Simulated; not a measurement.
# ZnCd5Te6: further runs on a relaxed guess

This session takes a relaxed cell of ZnCd5Te6 and sets out to see whether it has a gap, which orbitals make up the states near it and how charge is shared and locate the band edges and the effective masses.

Method: DFT PBE, scalar-relativistic, plane waves, PAW.

1 further run of the same task is left out (set aside as unsound or not needed).

### Step 1. The structure to begin with

Symmetry: P3m1, No. 156, trigonal system. The conventional cell has a = 4.626 Å, b = 4.626 Å, c = 22.730 Å, α = 90.00°, β = 90.00°, γ = 120.00°. Zn (site symmetry 3m) is surrounded by 4 Te at 2.68 to 2.78 Å. Cd (site symmetry 3m) is surrounded by 4 Te at 2.85 to 2.86 Å. Te (site symmetry 3m) is surrounded by 4 Cd at 2.85 to 2.86 Å. Only part of the 12 independent sites is listed.

Structure file:

```xyz
12
Lattice="4.6259 0.0000 0.0000 -2.3130 4.0062 0.0000 0.0000 0.0000 22.7301" Properties=species:S:1:pos:R:3 pbc="T T T"
Zn    0.0000    2.6708    7.5685
Cd    0.0000    0.0000    0.0741
Cd    0.0000    2.6708   18.9498
Cd    2.3130    1.3354   15.0952
Cd    0.0000    0.0000   11.2407
Cd    2.3130    1.3354    3.9326
Te    0.0000    2.6708   21.8079
Te    2.3130    1.3354   17.9533
Te    0.0000    0.0000   14.0987
Te    0.0000    2.6708   10.2479
Te    2.3130    1.3354    6.7972
Te    0.0000    0.0000    2.9322
```

The cell was relaxed beforehand at this level, from a generated guess; it needn't be the stable form of this composition. At a tolerance of 0.02 Å it has space group P3m1 (No. 156); it has 35.10 Å³/atom, an uncorrected energy of -0.45 eV/atom over the elements.

### Step 2. Electronic structure at the relaxed geometry

The input, input.yaml:

```yaml
crystal:
  lattice:
    - [4.6259108758, 0.0, 0.0]
    - [-2.3129554379, 4.0061563341, 0.0]
    - [0.0, 0.0, 22.7301175562]
  atoms:
    - { symbol: Zn, position: [0.3333333333, 0.6666666667, 0.3329729415] }
    - { symbol: Cd, position: [0.0, 0.0, 0.0032612093] }
    - { symbol: Cd, position: [0.3333333333, 0.6666666667, 0.8336873008] }
    - { symbol: Cd, position: [0.6666666667, 0.3333333333, 0.6641052399] }
    - { symbol: Cd, position: [0.0, 0.0, 0.4945280937] }
    - { symbol: Cd, position: [0.6666666667, 0.3333333333, 0.1730130105] }
    - { symbol: Te, position: [0.3333333333, 0.6666666667, 0.95942816] }
    - { symbol: Te, position: [0.6666666667, 0.3333333333, 0.7898455235] }
    - { symbol: Te, position: [0.0, 0.0, 0.6202633965] }
    - { symbol: Te, position: [0.3333333333, 0.6666666667, 0.4508529773] }
    - { symbol: Te, position: [0.6666666667, 0.3333333333, 0.299040236] }
    - { symbol: Te, position: [0.0, 0.0, 0.1290019109] }
basis:
  ecutwfc: 420
kpoints:
  mp_grid: { grid: [12, 12, 2] }
  band_path:
    path:
      - [[0.0, 0.0, 0.0], [0.5, 0.0, 0.0], [0.33333333, 0.33333333, 0.0], [0.0, 0.0, 0.0], [0.0, 0.0, 0.5], [0.5, 0.0, 0.5], [0.33333333, 0.33333333, 0.5], [0.0, 0.0, 0.5]]
      - [[0.5, 0.0, 0.5], [0.5, 0.0, 0.0]]
      - [[0.33333333, 0.33333333, 0.5], [0.33333333, 0.33333333, 0.0]]
    npoints: 10
hamiltonian:
  xc: pbe
scf:
  occupations: { method: gaussian, width: 0.02 }
  n_extra_bands: 30
output:
  forces: true
  stress: true
  eigenvalues: true
  populations: true
  dos: { projected: true, de: 0.02, nscf_kmesh: { grid: [18, 18, 3] } }
  bader: false
  write_density: true
  write_potential: true
  elf: true
  volumetric_format: npy
```

Launch:

```sh
$ dft run input.yaml --threads 1 --pin off --max-ram 2560MiB --backend cpu --events-out ev --progress --plain --runs-dir out
```

Log:

```text
Warning: RAYON_NUM_THREADS=1 ignored (pool sized by the plan → 1); use --threads N
scf.n_extra_bands = 30 over 104 filled bands (N_el = 208.0): the run solves 134 bands
Engine: dft, x86_64-unknown-linux-gnu
Pseudopotentials: kind: paw
Pseudopotential: Zn, paw, valence charge 12, recommended cutoff 420 eV (normal), Zn.paw
Pseudopotential: Cd, paw, valence charge 20, recommended cutoff 420 eV (normal), Cd.paw
Pseudopotential: Te, paw, valence charge 16, recommended cutoff 420 eV (normal), Te.paw
Functional definition: PBE
  parameter kappa = 0.804
  parameter beta = 0.06672455060314922
  exchange = pbe_x(kappa = kappa, mu = beta*pi^2/3)
  correlation = pbe_c(beta = beta)
Crystal: 12 atoms, lattice volume = 421.237 Å³
Basis set: ecut = 420 eV, 8253 PW (Γ), exchange–correlation on 64×64×320 points (8 copies of the dense FFT grid, shifted against one another)
Bands: 134, of which v1, the nominal top of the filled ones, is band 104 counted from 1 (103 counted from 0)
Symmetry: 6 space group operations
Space group: P3m1 (ITA 156), of the structure as read, at distance tolerance 7.5e-5 Å
k-points: 38 of 288 (time reversal used)
Non-local potential: Zn, projectors of the file, l = 0: 2, l = 1: 2, l = 2: 3, l = 3: 1
Non-local potential: Cd, projectors of the file, l = 0: 3, l = 1: 2, l = 2: 2, l = 3: 1
Non-local potential: Te, projectors of the file, l = 0: 2, l = 1: 2, l = 2: 2, l = 3: 2
PAW form: soft (Blöchl's): semilocal exchange-correlation on the pseudo side does not see the compensation charge
PAW one-centre angular grid: Zn, 590 points (default); XC on 64 Gauss nodes
PAW one-centre angular grid: Cd, 590 points (default); XC on 64 Gauss nodes
PAW one-centre angular grid: Te, 590 points (default); XC on 64 Gauss nodes
Initial density: superposition of atomic densities (neutral atoms: chi_scale 0, normalization atom), corrected by the library's trained network
Initial wavefunctions: pseudopotential atomic-orbital guess
Functional: x = pbe(κ = 0.804, μ = 0.2195149727645171), c = pbe(β = 0.06672455060314922)
SCF iter   1: F=—  HF=-86476.503274 eV  |F-HF|=—  |Δ(HF+E_count)|=         —  Δρ=1.45e-3  dr2=3.19e-2  ethr=1.77e-3  ⟨swp⟩=6.5  Hψ=19920  notcnv=0  defer=399
preconditioner: auto → Resta (q_TF=auto, 2.426 Å⁻¹)  ε∞=3.6  [insulator: Δε(μ)=0.558 eV  Ē_g=11.749 eV  σ=0.020 eV  W_gap=1.00  n_scr=94 (ndim 8)  ℏωp=18.8 eV  f_vac=0.194  D(μ)=0.00/eV (n_scr^D=0)  ε∞_Penn≈3.6]
SCF iter   2: F=—  HF=-86476.498105 eV  |F-HF|=—  |Δ(HF+E_count)|=   5.17e-3  Δρ=7.78e-4  dr2=5.69e-3  ethr=1.53e-5  ⟨swp⟩=2.0  Hψ=8188  notcnv=0  defer=873
SCF iter   3: F=—  HF=-86476.497697 eV  |F-HF|=—  |Δ(HF+E_count)|=   4.09e-4  Δρ=2.38e-4  dr2=8.54e-4  ethr=2.74e-6  ⟨swp⟩=2.1  Hψ=6526  notcnv=0  defer=873
SCF iter   4: F=—  HF=-86476.497893 eV  |F-HF|=—  |Δ(HF+E_count)|=   1.96e-4  Δρ=1.19e-4  dr2=1.08e-4  ethr=4.11e-7  ⟨swp⟩=2.0  Hψ=5124  notcnv=0  defer=873
SCF iter   5: F=—  HF=-86476.498021 eV  |F-HF|=—  |Δ(HF+E_count)|=   1.28e-4  Δρ=9.89e-5  dr2=3.73e-5  ethr=5.20e-8  ⟨swp⟩=2.0  Hψ=6256  notcnv=0  defer=873
SCF iter   6: F=—  HF=-86476.498276 eV  |F-HF|=—  |Δ(HF+E_count)|=   2.55e-4  Δρ=4.24e-5  dr2=6.58e-6  ethr=1.79e-8  ⟨swp⟩=2.0  Hψ=6240  notcnv=0  defer=873
SCF iter   7: F=—  HF=-86476.498280 eV  |F-HF|=—  |Δ(HF+E_count)|=   4.02e-6  Δρ=1.25e-5  dr2=7.74e-7  ethr=3.16e-9  ⟨swp⟩=2.0  Hψ=6244  notcnv=0  defer=873
SCF iter   8: F=-86476.498282 eV  HF=-86476.498282 eV  |F-HF|=2.80e-7  |Δ(HF+E_count)|=   1.50e-6  Δρ=4.80e-6  dr2=9.56e-8  ethr=4.81e-11  ⟨swp⟩=15.9  Hψ=44354  notcnv=0
SCF 1 converged in 8 iterations: F = -86476.498282 eV  dr2 = 9.56e-8
NSCF: frozen V_eff on 93 k-points
NSCF: frozen V_eff on 101 k-points
SCF converged after 8 iterations
Free energy (F): -86476.498282 eV
Harris-Foulkes:  -86476.498282 eV  (|F-HF|=2.80e-7)
Internal energy: -86476.498282 eV  (E = F + TS)
E sigma→0 (E₀):  -86476.498282 eV
Fermi energy:    6.901507 eV
--- Per-component energies (eV) ---
  E_band       = -4356.362560
  E_kinetic    = 3733.432619
  E_local      = -31425.842020  (includes V_loc(G=0)·N_el)
  E_nonlocal   = -1079.457641
  E_hartree    = 15789.224682
  E_xc         = -1762.891288
  E_vxc        = -1779.853088  (∫ρ·V_xc dr)
  E_paw        = -50221.400713  (= ΣΔE_a)
  E_vpaw       = -5383.104037  (= ΣTr[D̂ρ^β])
  E_aug_tail   = -0.001378  (compensation charges beyond the density's cutoff)
  E_ewald      = -21509.562542
  E_smearing   = -0.000000  (= −TS)
  E_closure    = 0.000000  (closes the sum)
  Σ components = -86476.498282   (vs F -86476.498282, Δ=0.00e0)
--- Forces (eV/Å), atoms counted from 1 ---
  atom   1  Zn    -0.00000000    -0.00000000    -0.00494619
  atom   2  Cd     0.00000000    -0.00000000    -0.00061946
  atom   3  Cd     0.00000000    -0.00000000    -0.00064496
  atom   4  Cd     0.00000000    -0.00000000    -0.00079912
  atom   5  Cd     0.00000000    -0.00000000    -0.00077956
  atom   6  Cd     0.00000000    -0.00000000    -0.00076864
  atom   7  Te     0.00000000     0.00000000     0.00103121
  atom   8  Te     0.00000000     0.00000000     0.00040213
  atom   9  Te     0.00000000     0.00000000     0.00039294
  atom  10  Te     0.00000000     0.00000000     0.00399822
  atom  11  Te     0.00000000     0.00000000     0.00187460
  atom  12  Te     0.00000000     0.00000000     0.00086980
  max |Σ_I F_I| component: 1.10e-5 eV/Å
--- Stress (GPa, compression-positive) ---
       -0.003352       0.000000       0.000000
        0.000000      -0.003352       0.000000
        0.000000       0.000000       0.003333
  P = ⅓ Tr σ = -0.0011 GPa (-0.011 kbar)
--- Band table (eV; the first three rows and the last of 38) ---
  k-point 0: bands = ["-95.4340", "-95.4175", "-95.3996", "-95.3810", "-95.3619", "-56.4963", "-56.4959", "-56.4959", "-56.4800", "-56.4800", "-56.4793", "-56.4621", "-56.4621", "-56.4613", "-56.4435", "-56.4435", "-56.4428", "-56.4248", "-56.4248", "-56.4224", "-29.4586", "-29.4586", "-29.4415", "-29.4415", "-29.4415", "-29.3565", "-29.3529", "-29.3529", "-29.3468", "-29.3468", "-29.3398", "-29.3354", "-29.3354", "-29.3280", "-29.3280", "-29.3210", "-29.3168", "-29.3168", "-29.3095", "-29.3095", "-29.3022", "-29.2979", "-29.2979", "-29.2907", "-29.2907", "-29.2800", "-29.2755", "-29.2755", "-29.2680", "-29.2680", "-4.3984", "-4.2534", "-4.2018", "-4.0530", "-4.0135", "-3.9187", "-1.5282", "-1.5282", "-1.5042", "-1.5042", "-1.5021", "-1.4855", "-1.4855", "-1.4656", "-1.4656", "-1.4423", "-1.4403", "-1.4403", "-1.3221", "-1.3221", "-1.3147", "-1.3056", "-1.3056", "-1.2876", "-1.2876", "-1.2691", "-1.2691", "-1.2543", "-1.2543", "-1.2045", "-1.0480", "-0.0008", "-0.0008", "0.0873", "0.1284", "0.1284", "2.3645", "3.1024", "3.1859", "4.8230", "4.9215", "5.7748", "5.7748", "6.0271", "6.0271", "6.1033", "6.1033", "6.3769", "6.3769", "6.4343", "6.4343", "6.5566", "6.6182", "6.6182", "7.1843", "7.9538", "8.4360", "8.4685", "8.5494", "8.6195", "11.1251", "11.1251", "11.1337", "11.1840", "11.4535", "11.4590", "11.4590", "11.6281", "11.6281", "11.7556", "11.7556", "11.9079", "11.9079", "11.9381", "11.9381", "12.6070", "12.9475", "13.7118", "13.9598", "14.6255", "14.7402", "14.9141", "15.0042", "15.0932"]
  k-point 1: bands = ["-95.4340", "-95.4175", "-95.3996", "-95.3810", "-95.3619", "-56.4963", "-56.4959", "-56.4959", "-56.4800", "-56.4800", "-56.4793", "-56.4621", "-56.4621", "-56.4613", "-56.4435", "-56.4435", "-56.4428", "-56.4248", "-56.4248", "-56.4224", "-29.4586", "-29.4586", "-29.4415", "-29.4415", "-29.4415", "-29.3565", "-29.3529", "-29.3529", "-29.3468", "-29.3468", "-29.3398", "-29.3354", "-29.3354", "-29.3280", "-29.3280", "-29.3210", "-29.3168", "-29.3168", "-29.3095", "-29.3095", "-29.3022", "-29.2979", "-29.2979", "-29.2907", "-29.2907", "-29.2800", "-29.2755", "-29.2755", "-29.2680", "-29.2680", "-4.3963", "-4.2739", "-4.1537", "-4.1084", "-3.9793", "-3.9271", "-1.5282", "-1.5282", "-1.5058", "-1.5042", "-1.5042", "-1.4855", "-1.4855", "-1.4656", "-1.4656", "-1.4403", "-1.4403", "-1.4268", "-1.3434", "-1.3221", "-1.3221", "-1.3056", "-1.3056", "-1.2876", "-1.2876", "-1.2691", "-1.2691", "-1.2543", "-1.2543", "-1.1759", "-1.0598", "-0.0009", "-0.0009", "0.0867", "0.1284", "0.1284", "2.5277", "2.6278", "3.8983", "3.9835", "5.7769", "5.7769", "5.7874", "5.9074", "5.9943", "5.9943", "6.1900", "6.1900", "6.2597", "6.2597", "6.5303", "6.5303", "6.5833", "6.5833", "7.6018", "7.8720", "8.1844", "8.5364", "8.5832", "8.6468", "11.0616", "11.1444", "11.1444", "11.2151", "11.4039", "11.4039", "11.6336", "11.6336", "11.7307", "11.8356", "11.8356", "11.8668", "11.8668", "11.9316", "11.9316", "12.0750", "13.3825", "13.6359", "14.2561", "14.3602", "14.7954", "14.8090", "14.9439", "14.9656"]
  k-point 2: bands = ["-95.4340", "-95.4175", "-95.3996", "-95.3810", "-95.3619", "-56.4963", "-56.4959", "-56.4959", "-56.4800", "-56.4800", "-56.4793", "-56.4621", "-56.4621", "-56.4613", "-56.4435", "-56.4435", "-56.4428", "-56.4248", "-56.4248", "-56.4224", "-29.4586", "-29.4586", "-29.4415", "-29.4415", "-29.4415", "-29.3565", "-29.3529", "-29.3529", "-29.3468", "-29.3467", "-29.3398", "-29.3354", "-29.3354", "-29.3280", "-29.3280", "-29.3210", "-29.3168", "-29.3168", "-29.3095", "-29.3095", "-29.3021", "-29.2979", "-29.2979", "-29.2907", "-29.2907", "-29.2800", "-29.2755", "-29.2755", "-29.2680", "-29.2680", "-4.3733", "-4.2331", "-4.1826", "-4.0394", "-4.0002", "-3.9073", "-1.5235", "-1.5172", "-1.5019", "-1.4992", "-1.4913", "-1.4803", "-1.4763", "-1.4603", "-1.4576", "-1.4379", "-1.4348", "-1.4282", "-1.3300", "-1.3222", "-1.3093", "-1.3053", "-1.3046", "-1.2873", "-1.2829", "-1.2727", "-1.2689", "-1.2555", "-1.2537", "-1.1862", "-1.0334", "0.0016", "0.0030", "0.0911", "0.1284", "0.1285", "2.3948", "3.1045", "3.1925", "4.7044", "4.8219", "5.4607", "5.6783", "5.6914", "5.8573", "5.9122", "5.9683", "6.0789", "6.0974", "6.2148", "6.2718", "6.4607", "6.5194", "6.5423", "7.7476", "8.2799", "8.6895", "8.7672", "8.8756", "8.9350", "10.7697", "11.0526", "11.1495", "11.2384", "11.3070", "11.4391", "11.5069", "11.6388", "11.7722", "11.7889", "11.8346", "11.9283", "11.9607", "12.0233", "12.1797", "12.4992", "12.8093", "13.7793", "14.2668", "14.3616", "14.6848", "14.8011", "14.9938", "15.0207"]
  k-point 37: bands = ["-95.4340", "-95.4175", "-95.3996", "-95.3810", "-95.3619", "-56.4963", "-56.4959", "-56.4959", "-56.4800", "-56.4800", "-56.4793", "-56.4621", "-56.4621", "-56.4613", "-56.4436", "-56.4436", "-56.4428", "-56.4248", "-56.4248", "-56.4224", "-29.4584", "-29.4583", "-29.4416", "-29.4416", "-29.4412", "-29.3562", "-29.3530", "-29.3528", "-29.3466", "-29.3466", "-29.3395", "-29.3355", "-29.3354", "-29.3278", "-29.3278", "-29.3208", "-29.3169", "-29.3168", "-29.3093", "-29.3093", "-29.3019", "-29.2981", "-29.2979", "-29.2905", "-29.2905", "-29.2797", "-29.2756", "-29.2755", "-29.2678", "-29.2678", "-3.9107", "-3.8886", "-3.8704", "-3.8518", "-3.8292", "-3.7399", "-1.4567", "-1.4469", "-1.4428", "-1.4289", "-1.4250", "-1.4099", "-1.4072", "-1.3911", "-1.3887", "-1.3444", "-1.3333", "-1.3206", "-1.3124", "-1.3027", "-1.2928", "-1.2840", "-1.2748", "-1.2669", "-1.2643", "-1.2558", "-1.0110", "-0.8575", "-0.8395", "-0.8210", "-0.8052", "0.0529", "0.1021", "0.1069", "0.1246", "0.2600", "2.2880", "2.6378", "2.6788", "2.6976", "2.7153", "2.7254", "4.1111", "4.2233", "4.2957", "4.3122", "4.3307", "4.3319", "5.2281", "5.2339", "5.2344", "5.2557", "5.2610", "5.3374", "9.7852", "9.7876", "9.7986", "9.8181", "9.8462", "9.9288", "11.2708", "11.5000", "11.5098", "11.5237", "11.5456", "11.7301", "12.4358", "12.5787", "12.6511", "12.6573", "12.6831", "12.7257", "13.3747", "13.8986", "13.9557", "13.9906", "14.0009", "14.0173", "14.1977", "14.2038", "14.2348", "14.3181", "14.3794", "14.3934"]
--- Löwdin populations: 12 sites ---
  site symbol       q [e]
     0     Zn     10.9026
     1     Cd     18.8731
     2     Cd     18.8734
     3     Cd     18.8734
     4     Cd     18.8742
     5     Cd     18.8771
     6     Te     16.9158
     7     Te     16.9159
     8     Te     16.9163
     9     Te     16.9098
    10     Te     16.8782
    11     Te     16.9210
  spilling = 0.006103 (of n_electrons = 208.000000)
```

Wall time 10 min (1 thread of Intel Xeon 6975P-C (Granite Rapids), shared host); peak memory 2.2 GiB.

By site:

| atom | Löwdin electrons |
| --- | --- |
| Zn1 | 10.90 |
| Cd2 | 18.87 |
| Cd3 | 18.87 |
| Cd4 | 18.87 |
| Cd5 | 18.87 |
| Cd6 | 18.88 |
| Te7 | 16.92 |
| Te8 | 16.92 |
| Te9 | 16.92 |
| Te10 | 16.91 |
| Te11 | 16.88 |
| Te12 | 16.92 |

The Löwdin counts miss 1.27 of the 208 electrons, which the atomic orbitals do not span, so they are no charges.

bands.tsv at the labelled points (eV, zero at the valence-band top; the bands nearest the gap):

```tsv
point	band 101	band 102	band 103	band 104	band 105	band 106	band 107	band 108
Γ	-0.18	-0.06	0.00	0.00	0.57	1.33	1.82	1.85
M	-1.03	-0.98	-0.75	-0.71	1.70	2.37	2.61	2.70
K	-1.49	-1.26	-1.26	-1.20	2.95	2.96	3.00	3.50
Γ	-0.18	-0.06	0.00	0.00	0.57	1.33	1.82	1.85
A	-0.09	-0.09	-0.04	-0.04	0.98	1.25	1.57	1.92
L	-1.07	-1.01	-0.81	-0.77	1.99	2.08	2.47	2.79
H	-1.38	-1.36	-1.36	-1.28	3.17	3.17	3.18	3.20
A	-0.09	-0.09	-0.04	-0.04	0.98	1.25	1.57	1.92
L	-1.07	-1.01	-0.81	-0.77	1.99	2.08	2.47	2.79
M	-1.03	-0.98	-0.75	-0.71	1.70	2.37	2.61	2.70
H	-1.38	-1.36	-1.36	-1.28	3.17	3.17	3.18	3.20
K	-1.49	-1.26	-1.26	-1.20	2.95	2.96	3.00	3.50
```

Highest filled and lowest empty level along the path:

```
distance (1/Å)  highest filled (eV)  lowest empty (eV)
          0.00                 0.00               0.57
          0.31                -0.28               1.92
          0.63                -0.65               1.79
          0.87                -0.78               1.88
          1.06                -1.02               2.75
          1.24                -1.20               2.95
          1.60                -0.50               2.70
          1.96                -0.07               1.40
          2.17                 0.00               0.61
          2.23                -0.02               0.83
          2.28                -0.04               0.98
          2.59                -0.27               1.81
          2.91                -0.70               1.88
          3.16                -0.79               2.14
          3.34                -0.97               2.77
          3.52                -1.28               3.17
          3.88                -0.65               2.72
          4.24                -0.18               1.58
          4.44                -0.77               1.97
          4.49                -0.73               1.79
          4.55                -0.71               1.70
          4.59                -1.27               3.10
          4.64                -1.22               2.99
          4.70                -1.20               2.95
```

Counts of states by energy window (eV from the valence-band top), total and by projection:

| from | to | total | Zn 3d | Cd 5s | Cd 4d | Te 5p |
| --- | --- | --- | --- | --- | --- | --- |
| -8 | -7 | 32.69 | 0.05 | 0.15 | 31.24 | 0.31 |
| -7 | -6 | 10.00 | 9.72 | 0.01 | 0.04 | 0.14 |
| -6 | -5 | 0.00 | 0.00 | 0.00 | 0.00 | 0.00 |
| -5 | -4 | 2.98 | 0.02 | 0.62 | 0.02 | 1.73 |
| -4 | -3 | 7.12 | 0.03 | 2.29 | 0.12 | 4.14 |
| -3 | -2 | 5.36 | 0.03 | 0.35 | 0.11 | 4.47 |
| -2 | -1 | 13.28 | 0.05 | 0.23 | 0.27 | 12.00 |
| -1 | 0 | 7.25 | 0.03 | 0.05 | 0.20 | 6.65 |
| 0 | 1 | 0.03 | 0.00 | 0.01 | 0.00 | 0.02 |
| 1 | 2 | 0.87 | 0.00 | 0.30 | 0.00 | 0.26 |
| 2 | 3 | 6.95 | 0.00 | 2.35 | 0.02 | 2.14 |
| 3 | 4 | 7.00 | 0.00 | 1.73 | 0.01 | 1.63 |
| 4 | 5 | 8.62 | 0.00 | 0.37 | 0.01 | 0.55 |
| 5 | 6 | 11.56 | 0.00 | 0.18 | 0.01 | 0.45 |

Below -8 eV lie 129 or so more states.

Density in a lattice plane of the grid's cell (edges 4.63 and 22.73 Å, at 0.667 of the third edge), which holds Zn and Cd and Te.

Ten even steps from ' ' (0.01 e/Å³) to '@' (16.98 e/Å³):
```
    %%      
            
    %%      
    ..      
            
            
            
            
            
            
    @@      
            
    **      
            
            
            
            
            
            
            
```
Columns run along the first of these edges and rows up along the second, over one cell in 6 and 20 even steps from the bottom left corner. Atoms in the plane (fractional): Zn at (0.33, 0.33), Cd at (0.33, 0.83), Te at (0.33, 0.96), Te at (0.33, 0.45).

ELF in the same plane.

Ten even steps from ' ' (0.00) to '@' (0.71):
```
##**  **##..
::##%%##::  
::==@@==::--
##::++::##@@
++..  ..++##
..      ....
++..  ..++++
##..  ..##@@
..      ..::
--@@##@@--::
%%**  **%%..
::@@@@@@::  
--::  ::--++
%%::::::%%%%
--      --++
..      ..::
**..  ..**##
**      **%%
..  ..  ....
--@@**@@--::
```
Columns run along the first of these edges and rows up along the second, over one cell in 6 and 20 even steps from the bottom left corner. Atoms in the plane (fractional): Zn at (0.33, 0.33), Cd at (0.33, 0.83), Te at (0.33, 0.96), Te at (0.33, 0.45).

Both are smooth fields of the valence electrons: close to the nuclei they are not physical.

Outside the cores ELF peaks at 0.72 on the Te–Zn line, 1.3 Å from Te; 0.69 on the Te–Cd line, 1.3 Å from Te; 0.69 beside Te, off the lines to its neighbours, 1.3 Å from Te.

(Continued in part 2 of 2.)
